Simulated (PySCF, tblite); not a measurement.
# C5H8BClF2: geometry, infrared bands and NMR shifts

Wanted: the infrared bands and NMR shifts of C5H8BClF2 (`FB(F)[C@@H]1CC[C@H]1CCl`), by calculation.

Computed with tblite 0.8.0 and PySCF 2.14.0, with density-fitted response routines of our own, on a single molecule in the gas phase. Atoms are numbered from 0 throughout.

### Step 1. The starting structure

17 atoms, charge 0, multiplicity 1; geometry from: force field or distance geometry start.

Bonds of the start (Å): F0–B1 1.45, B1–F2 1.44, B1–C3 1.60, C3–C4 1.54, C4–C5 1.53, C5–C6 1.53, C6–C7 1.53, C7–Cl8 1.77, C6–C3 1.53, C3–H9 1.12, C4–H10 1.12, C4–H11 1.11, C5–H12 1.10, C5–H13 1.11, C6–H14 1.11, C7–H15 1.12, C7–H16 1.12.

### Step 2. Geometry optimisation with GFN2-xTB

What the job is given:

```
{"job": {"kind": "relax", "xc": "GFN2-xTB", "basis": "xTB"}, "charge": 0, "multiplicity": 1}
F      2.592200     2.172000     0.078900
B      1.837800     1.095600    -0.531900
F      2.102800     0.725900    -1.895800
C      0.739000     0.312900     0.327100
C      0.891300    -1.216900     0.308900
C     -0.470900    -1.341400    -0.382600
C     -0.620100     0.184000    -0.367000
C     -1.796300     0.662100     0.495400
Cl    -1.812100     2.433700     0.583800
H      0.669400     0.688100     1.382400
H      1.717900    -1.589800    -0.343500
H      0.888800    -1.664100     1.321900
H     -0.387800    -1.743600    -1.402500
H     -1.201600    -1.883600     0.247200
H     -0.655800     0.609000    -1.393100
H     -1.749900     0.242900     1.532900
H     -2.751700     0.325200     0.028200
```

Command:

```console
$ OMP_NUM_THREADS=1 python probes_run.py task.json out
```

One launch serves the whole session: the jobs run in the order shown.

Log:

```text
step      E/eV     max force
  0    -818.93028    3.630
  1    -819.38078    2.359
  2    -819.54450    2.777
  3    -819.62307    0.738
  4    -819.65293    0.355
  5    -819.67056    0.255
  6    -819.67447    0.170
  7    -819.68009    0.149
  8    -819.68155    0.112
  9    -819.68236    0.054
 10    -819.68273    0.047
 11    -819.68297    0.032
 12    -819.68308    0.025
 13    -819.68317    0.022
 14    -819.68327    0.024
 15    -819.68338    0.028
 16    -819.68351    0.031
 17    -819.68366    0.028
 18    -819.68381    0.028
 19    -819.68396    0.034
 20    -819.68414    0.035
 21    -819.68435    0.045
 22    -819.68459    0.045
 23    -819.68480    0.038
 24    -819.68497    0.039
 25    -819.68512    0.031
 26    -819.68529    0.033
 27    -819.68544    0.030
 28    -819.68557    0.031
 29    -819.68569    0.035
 30    -819.68583    0.035
 31    -819.68599    0.031
 32    -819.68614    0.035
 33    -819.68629    0.031
 34    -819.68646    0.036
 35    -819.68671    0.042
 36    -819.68701    0.037
 37    -819.68727    0.040
 38    -819.68747    0.039
 39    -819.68767    0.038
 40    -819.68791    0.033
 41    -819.68817    0.035
 42    -819.68841    0.032
 43    -819.68861    0.036
 44    -819.68885    0.039
 45    -819.68918    0.045
 46    -819.68958    0.053
 47    -819.68995    0.058
 48    -819.69023    0.059
 49    -819.69055    0.062
 50    -819.69090    0.048
 51    -819.69145    0.056
 52    -819.69181    0.057
 53    -819.69224    0.057
 54    -819.69258    0.055
 55    -819.69295    0.048
 56    -819.69318    0.071
 57    -819.69360    0.044
 58    -819.69399    0.057
 59    -819.69441    0.064
 60    -819.69489    0.064
 61    -819.69543    0.073
 62    -819.69618    0.058
 63    -819.69687    0.074
 64    -819.69753    0.084
 65    -819.69805    0.109
 66    -819.69908    0.084
 67    -819.70015    0.072
 68    -819.70134    0.051
 69    -819.70160    0.041
 70    -819.70204    0.037
 71    -819.70233    0.042
 72    -819.70251    0.041
 73    -819.70271    0.045
 74    -819.70298    0.040
 75    -819.70337    0.051
 76    -819.70390    0.054
 77    -819.70448    0.070
 78    -819.70498    0.075
 79    -819.70536    0.061
 80    -819.70575    0.052
 81    -819.70620    0.064
 82    -819.70661    0.057
 83    -819.70688    0.033
 84    -819.70703    0.024
 85    -819.70713    0.022
 86    -819.70720    0.024
 87    -819.70727    0.018
 88    -819.70733    0.020
 89    -819.70739    0.018
 90    -819.70745    0.020
 91    -819.70749    0.020
 92    -819.70752    0.017
 93    -819.70758    0.019
 94    -819.70766    0.020
 95    -819.70776    0.020
 96    -819.70785    0.024
 97    -819.70793    0.022
 98    -819.70800    0.018
 99    -819.70808    0.018
100    -819.70815    0.015
101    -819.70819    0.013
102    -819.70822    0.014
103    -819.70825    0.014
104    -819.70830    0.017
105    -819.70834    0.017
106    -819.70837    0.017
107    -819.70839    0.014
108    -819.70841    0.013
109    -819.70843    0.011
110    -819.70846    0.013
111    -819.70850    0.015
112    -819.70854    0.018
113    -819.70859    0.017
114    -819.70863    0.014
115    -819.70867    0.013
116    -819.70870    0.015
117    -819.70873    0.016
118    -819.70876    0.019
119    -819.70879    0.017
120    -819.70883    0.019
121    -819.70891    0.024
122    -819.70903    0.032
123    -819.70919    0.028
124    -819.70930    0.064
125    -819.70947    0.033
126    -819.70958    0.030
127    -819.70983    0.026
128    -819.70997    0.025
129    -819.71013    0.030
130    -819.71019    0.028
131    -819.71025    0.021
132    -819.71030    0.027
133    -819.71035    0.018
134    -819.71036    0.016
135    -819.71037    0.006
```

Along the way: (not every step is listed)

```csv
step,energy from step 0 (eV),largest force (eV/Å)
0,0.0000,3.6299
1,-0.4505,2.3588
2,-0.6142,2.7772
3,-0.6928,0.7379
4,-0.7226,0.3546
5,-0.7403,0.2547
6,-0.7442,0.1703
7,-0.7498,0.1492
8,-0.7513,0.1123
20,-0.7539,0.0348
32,-0.7559,0.0346
44,-0.7586,0.0389
56,-0.7629,0.0710
68,-0.7711,0.0506
80,-0.7755,0.0519
92,-0.7772,0.0168
104,-0.7780,0.0170
116,-0.7784,0.0150
128,-0.7797,0.0251
130,-0.7799,0.0283
131,-0.7800,0.0214
132,-0.7800,0.0267
133,-0.7801,0.0177
134,-0.7801,0.0160
135,-0.7801,0.0064
```

Distances of close pairs at the start and the end, largest changes first:

```csv
bond,before (Å),after (Å),change (Å)
F0–B1,1.449,1.317,-0.132
B1–F2,1.438,1.318,-0.119
C3–H9,1.122,1.091,-0.031
C4–H10,1.117,1.087,-0.030
C7–H15,1.120,1.090,-0.030
C7–H16,1.116,1.090,-0.025
B1–C3,1.599,1.575,-0.024
C6–C7,1.535,1.511,-0.023
```

The end geometry stands in the next job.

### Step 3. Harmonic vibrations with GFN2-xTB

What the job is given:

```
{"job": {"kind": "ir", "xc": "GFN2-xTB", "basis": "xTB"}, "charge": 0, "multiplicity": 1}
F      2.580641     2.018767     0.350917
B      1.769165     1.239174    -0.333837
F      1.907863     1.339738    -1.641029
C      0.747528     0.242748     0.332130
C      0.977984    -1.282327     0.132711
C     -0.511930    -1.461416    -0.181200
C     -0.634887     0.061957    -0.352460
C     -1.802998     0.739253     0.326663
Cl    -1.593539     2.514035     0.256665
H      0.616426     0.461673     1.393377
H      1.613014    -1.495904    -0.723815
H      1.359892    -1.810609     1.002068
H     -0.753914    -2.062433    -1.053807
H     -1.078565    -1.827383     0.672522
H     -0.595275     0.357765    -1.401896
H     -1.863529     0.470635     1.381610
H     -2.744874     0.506356    -0.170529
```

Log:

```text
mode    cm-1     km/mol
  1      23.8      0.06
  2      43.8      0.18
  3      63.3      1.16
  4     125.0      1.94
  5     162.2      0.56
  6     190.9      4.14
  7     293.8      4.84
  8     365.0      2.43
  9     382.5      5.00
 10     507.8     19.19
 11     555.9     64.11
 12     631.2     13.97
 13     724.5      9.14
 14     761.9      1.01
 15     828.3      4.95
 16     886.6      2.03
 17     926.8     10.49
 18     990.0      5.11
 19    1036.2      2.65
 20    1039.3      6.68
 21    1066.7      7.26
 22    1093.5      2.67
 23    1116.5      0.92
 24    1145.8      1.08
 25    1185.3      0.87
 26    1209.9     96.53
 27    1215.8     18.44
 28    1227.4      2.73
 29    1247.0     11.49
 30    1254.5     34.22
 31    1258.2     60.45
 32    1276.7    327.91
 33    1305.0    139.15
 34    1340.7    108.31
 35    1437.7      2.36
 36    1468.7      0.42
 37    1484.0      0.32
 38    2972.8      5.36
 39    2977.2     12.05
 40    2977.6      4.43
 41    2985.6     20.09
 42    3010.2      1.92
 43    3024.4     37.55
 44    3027.3     47.14
 45    3029.6     47.41
```

The strongest bands and the atoms that carry them (share of the mass-weighted mode):

```csv
cm⁻¹,km/mol,atoms
556,64.1,B1 71 %
1210,96.5,"H9 25 %, B1 20 %, H16 15 %"
1258,60.5,"H10 23 %, C4 14 %"
1277,327.9,"B1 66 %, F2 19 %"
1305,139.2,"B1 24 %, H14 22 %, H9 12 %, C6 11 %"
1341,108.3,"H14 27 %, C6 22 %, C3 14 %, H9 14 %"
3027,47.1,H11 76 %
3030,47.4,"H12 50 %, H10 41 %"
```

### Step 4. Shielding tensors: PBE0/pcSseg-1

Settings changed since step 3:

```diff
@@ -1,2 +1,2 @@
-{"job": {"kind": "ir", "xc": "GFN2-xTB", "basis": "xTB"}, "charge": 0, "multiplicity": 1}
+{"job": {"kind": "nmr", "xc": "PBE0", "basis": "pcSseg-1"}, "charge": 0, "multiplicity": 1}
 F      2.580641     2.018767     0.350917
```

Method: GIAO PBE0/pcSseg-1 NMR shielding, non-relativistic, gas phase.

Log:

```text
coarse grid: 15272 points
cycle   1  E = -879.3833201059  dE =  1.106e+00  |g| = 6.525e-01  |ddm| = 3.705e+00
cycle   2  E = -879.3417176445  dE =  4.160e-02  |g| = 8.753e-01  |ddm| = 9.205e-01
cycle   3  E = -879.4604650108  dE = -1.187e-01  |g| = 5.313e-02  |ddm| = 4.889e-01
cycle   4  E = -879.4609623139  dE = -4.973e-04  |g| = 2.669e-02  |ddm| = 7.458e-02
cycle   5  E = -879.4611091685  dE = -1.469e-04  |g| = 6.712e-03  |ddm| = 2.618e-02
cycle   6  E = -879.4611190345  dE = -9.866e-06  |g| = 1.769e-03  |ddm| = 7.939e-03
final grid: 145184 points
cycle   7  E = -879.5246715860  dE = -7.789e-05  |g| = 9.715e-03  |ddm| = 3.442e-02
cycle   8  E = -879.5246557632  dE =  1.582e-05  |g| = 1.247e-02  |ddm| = 1.986e-02
cycle   9  E = -879.5246951735  dE = -3.941e-05  |g| = 9.713e-04  |ddm| = 1.181e-02
cycle  10  E = -879.5246953299  dE = -1.564e-07  |g| = 3.017e-04  |ddm| = 1.206e-03
cycle  11  E = -879.5246953456  dE = -1.574e-08  |g| = 7.875e-05  |ddm| = 2.555e-04
cycle  12  E = -879.5246953467  dE = -1.127e-09  |g| = 2.017e-05  |ddm| = 7.083e-05
cycle  13  E = -879.5246953468  dE = -8.367e-11  |g| = 5.186e-06  |ddm| = 1.949e-05
converged SCF energy = -879.5246953468

GIAO shielding tensors (ppm)
atom      isotropic    diamagn.    paramagn.     s11        s22        s33       span
  0 F      240.354     465.931    -225.577     71.144    288.877    361.041    289.898
  1 B       73.024     192.385    -119.361     47.770     80.836     90.465     42.695
  2 F      251.974     469.424    -217.450     78.760    296.765    380.398    301.638
  3 C      160.901     254.819     -93.918    143.715    159.933    179.056     35.341
  4 C      169.461     249.232     -79.771    157.687    170.605    180.091     22.405
  5 C      160.834     249.552     -88.717    148.010    154.989    179.504     31.494
  6 C      147.042     248.912    -101.869    127.788    151.239    162.100     34.311
  7 C      129.721     245.891    -116.170    101.360    131.259    156.545     55.186
  8 Cl     871.143    1146.384    -275.241    696.185    834.138   1083.105    386.919
  9 H       30.111      32.873      -2.762     28.308     29.106     32.918      4.610
 10 H       29.753      30.644      -0.891     26.231     28.090     34.937      8.705
 11 H       29.821      29.874      -0.053     26.092     26.343     37.027     10.935
 12 H       29.618      30.341      -0.723     26.023     26.378     36.453     10.429
 13 H       30.025      31.104      -1.079     26.774     28.554     34.747      7.973
 14 H       29.041      32.309      -3.268     26.691     29.240     31.192      4.501
 15 H       28.490      29.834      -1.343     23.250     28.447     33.773     10.523
 16 H       28.003      28.740      -0.736     22.222     28.053     33.735     11.512
```

It took 79 s on 1 thread of Arm Neoverse N1, shared host; peak memory 0.89 GiB.

The references, computed at this level on geometries of the same kind, shield at (ppm): 1H TMS 31.72, 13C TMS 186.9, 19F CFCl3 170.9, 11B BF3·OEt2 100.1, 35Cl HCl 950. Their shielding less the atom's gives the shift. The references are single molecules in the gas phase, so shifts against H2O, NH3, PH3, H3PO4 or CFCl3 are not on the usual liquid scales and can be off by tens of ppm. Atoms listed in one row are averaged.

```csv
atoms,environment,σ (ppm),δ (ppm),δ scaled to CDCl3
C7,sp3 CH2 bonded to Cl,129.7,57.2,53.9
C6,sp3 CH in a ring,147.0,39.9,37.0
C5,sp3 CH2 in a ring,160.8,26.1,23.5
C3,sp3 CH bonded to B,160.9,26.0,23.5
C4,sp3 CH2 in a ring,169.5,17.5,15.1
H16,hydrogen on an sp3 CH2 bonded to Cl,28.00,3.71,3.61
H15,hydrogen on an sp3 CH2 bonded to Cl,28.49,3.23,3.15
H14,hydrogen on an sp3 CH in a ring,29.04,2.68,2.63
H12,hydrogen on an sp3 CH2 in a ring,29.62,2.10,2.08
H10,hydrogen on an sp3 CH2 in a ring,29.75,1.96,1.96
H11,hydrogen on an sp3 CH2 in a ring,29.82,1.90,1.89
H13,hydrogen on an sp3 CH2 in a ring,30.03,1.69,1.70
H9,hydrogen on an sp3 CH bonded to B,30.11,1.61,1.62
"F0, F2",fluorine bonded to B,246.2,-75.2,–
B1,"boron bonded to C, 2 F",73.0,27.0,–
Cl8,chlorine bonded to C,871,79,–
```

The scaled column applies a straight-line fit of computed shieldings to shifts measured in CDCl3, with any fitted terms for Cl, Br or S neighbours, and one for carbons that bear F (root-mean-square error 0.16 ppm for H, 1.9 ppm for C).

The run also stored atomic charges by several schemes (e):

```csv
atoms,Mulliken,IAO,Hirshfeld,ESP fit
"F0, F2",-0.29,-0.31,-0.14,-0.29
B1,0.82,0.73,0.31,0.68
C3,-0.41,-0.31,-0.11,-0.41
C4,-0.19,-0.25,-0.06,0.06
C5,-0.13,-0.27,-0.07,-0.36
C6,-0.32,-0.10,-0.03,0.40
C7,-0.11,-0.23,-0.03,-0.60
Cl8,-0.16,-0.12,-0.07,-0.11
```

Mayer bond orders: F0–B1 1.14, B1–F2 1.12, B1–C3 0.93, C3–C4 1.02, C4–C5 1.05, C5–C6 1.00, C6–C7 1.00, C7–Cl8 0.98, C6–C3 0.95.

Ring of atoms C3, C4, C5, C6: NICS(0) -0.6, NICS(1) -0.7, NICS(1)zz 4.5 ppm (means of both faces).

The fields below are evaluated on a grid from the run's orbitals.

Frontier orbitals at PBE0/pcSseg-1, with the share of their density that lies nearest to each atom:

```csv
orbital,energy (eV),lies on
HOMO,-8.48,Cl8 60 %; C6 8 %; C7 6 %
LUMO,0.09,"B1 44 %; F0, F2 about 9 % each"
```

ELF in a plane through or near 6 of the atoms.

Values, 10 rows by 14 columns:
```
0.00 0.00 0.00 0.00 0.00 0.00 0.00 0.00 0.00 0.00 0.00 0.00 0.00 0.00
0.00 0.00 0.00 0.00 0.00 0.00 0.00 0.12 0.24 0.39 0.31 0.03 0.00 0.00
0.00 0.00 0.02 0.13 0.04 0.00 0.10 0.80 0.70 0.76 0.83 0.30 0.00 0.00
0.00 0.00 0.26 0.43 0.31 0.13 0.03 0.30 0.69 0.75 0.15 0.02 0.00 0.00
0.00 0.00 0.02 0.16 0.29 0.60 0.62 0.48 0.81 0.27 0.99 0.98 0.06 0.00
0.00 0.00 0.00 0.01 0.09 0.41 0.48 0.53 0.67 0.13 0.26 0.33 0.00 0.00
0.00 0.00 0.00 0.05 0.91 0.95 0.48 0.31 0.23 0.38 0.02 0.00 0.00 0.00
0.00 0.00 0.00 0.02 0.66 0.63 0.20 0.29 0.41 0.13 0.03 0.00 0.00 0.00
0.00 0.00 0.00 0.00 0.00 0.00 0.00 0.00 0.01 0.00 0.00 0.00 0.00 0.00
0.00 0.00 0.00 0.00 0.00 0.00 0.00 0.00 0.00 0.00 0.00 0.00 0.00 0.00
```
The map spans 10.6 Å across and 10.5 Å up, centred on the molecule. Atoms in the plane (x, y in Å): B1 (-1.9, 1.1), C5 (0.6, -1.4), C6 (0.6, 0.1), Cl8 (1.4, 2.6), H10 (-1.5, -1.6), H16 (2.6, 0.7).

On the surface of density 0.002 e/bohr³ the electrostatic potential runs from -0.88 V near F0 to 1.23 V near B1.

### Step 5. What came out

```
                                                                 quantity                                               value
                                strongest single infrared mode (GFN2-xTB)                               1277 cm⁻¹, 328 km/mol
                                             zero-point energy (GFN2-xTB)                                       79.9 kcal/mol
                                   13C shifts against TMS (PBE0/pcSseg-1)                    57.2, 39.9, 26.1, 26.0, 17.5 ppm
                                    1H shifts against TMS (PBE0/pcSseg-1)  3.71, 3.23, 2.68, 2.10, 1.96, 1.90, 1.69, 1.61 ppm
19F shifts against CFCl3 (PBE0/pcSseg-1, means over atoms taken as alike)                                           -75.2 ppm
                              11B shifts against BF3·OEt2 (PBE0/pcSseg-1)                                            27.0 ppm
                                  35Cl shifts against HCl (PBE0/pcSseg-1)                                              79 ppm
                                    surface potential, least and greatest                                  -0.88 V and 1.23 V
```

Relaxing lowered the energy by 0.780 eV in 135 steps; the close pair that moved most is F0–B1, from 1.449 to 1.317 Å. No mode is imaginary among the 45: a minimum at this level. The strongest single mode, at 1277 cm⁻¹, moves mainly B1. GFN2-xTB is a fitted tight-binding method: band positions and strengths are rough. Its intensities can rank the bands wrongly. The most deshielded carbon is C7 (sp3 CH2 bonded to Cl), at 57.2 ppm: pulled downfield by the heteroatom. At PBE0/pcSseg-1: The largest span, 387 ppm, is at Cl8, where the paramagnetic term is -275 ppm.
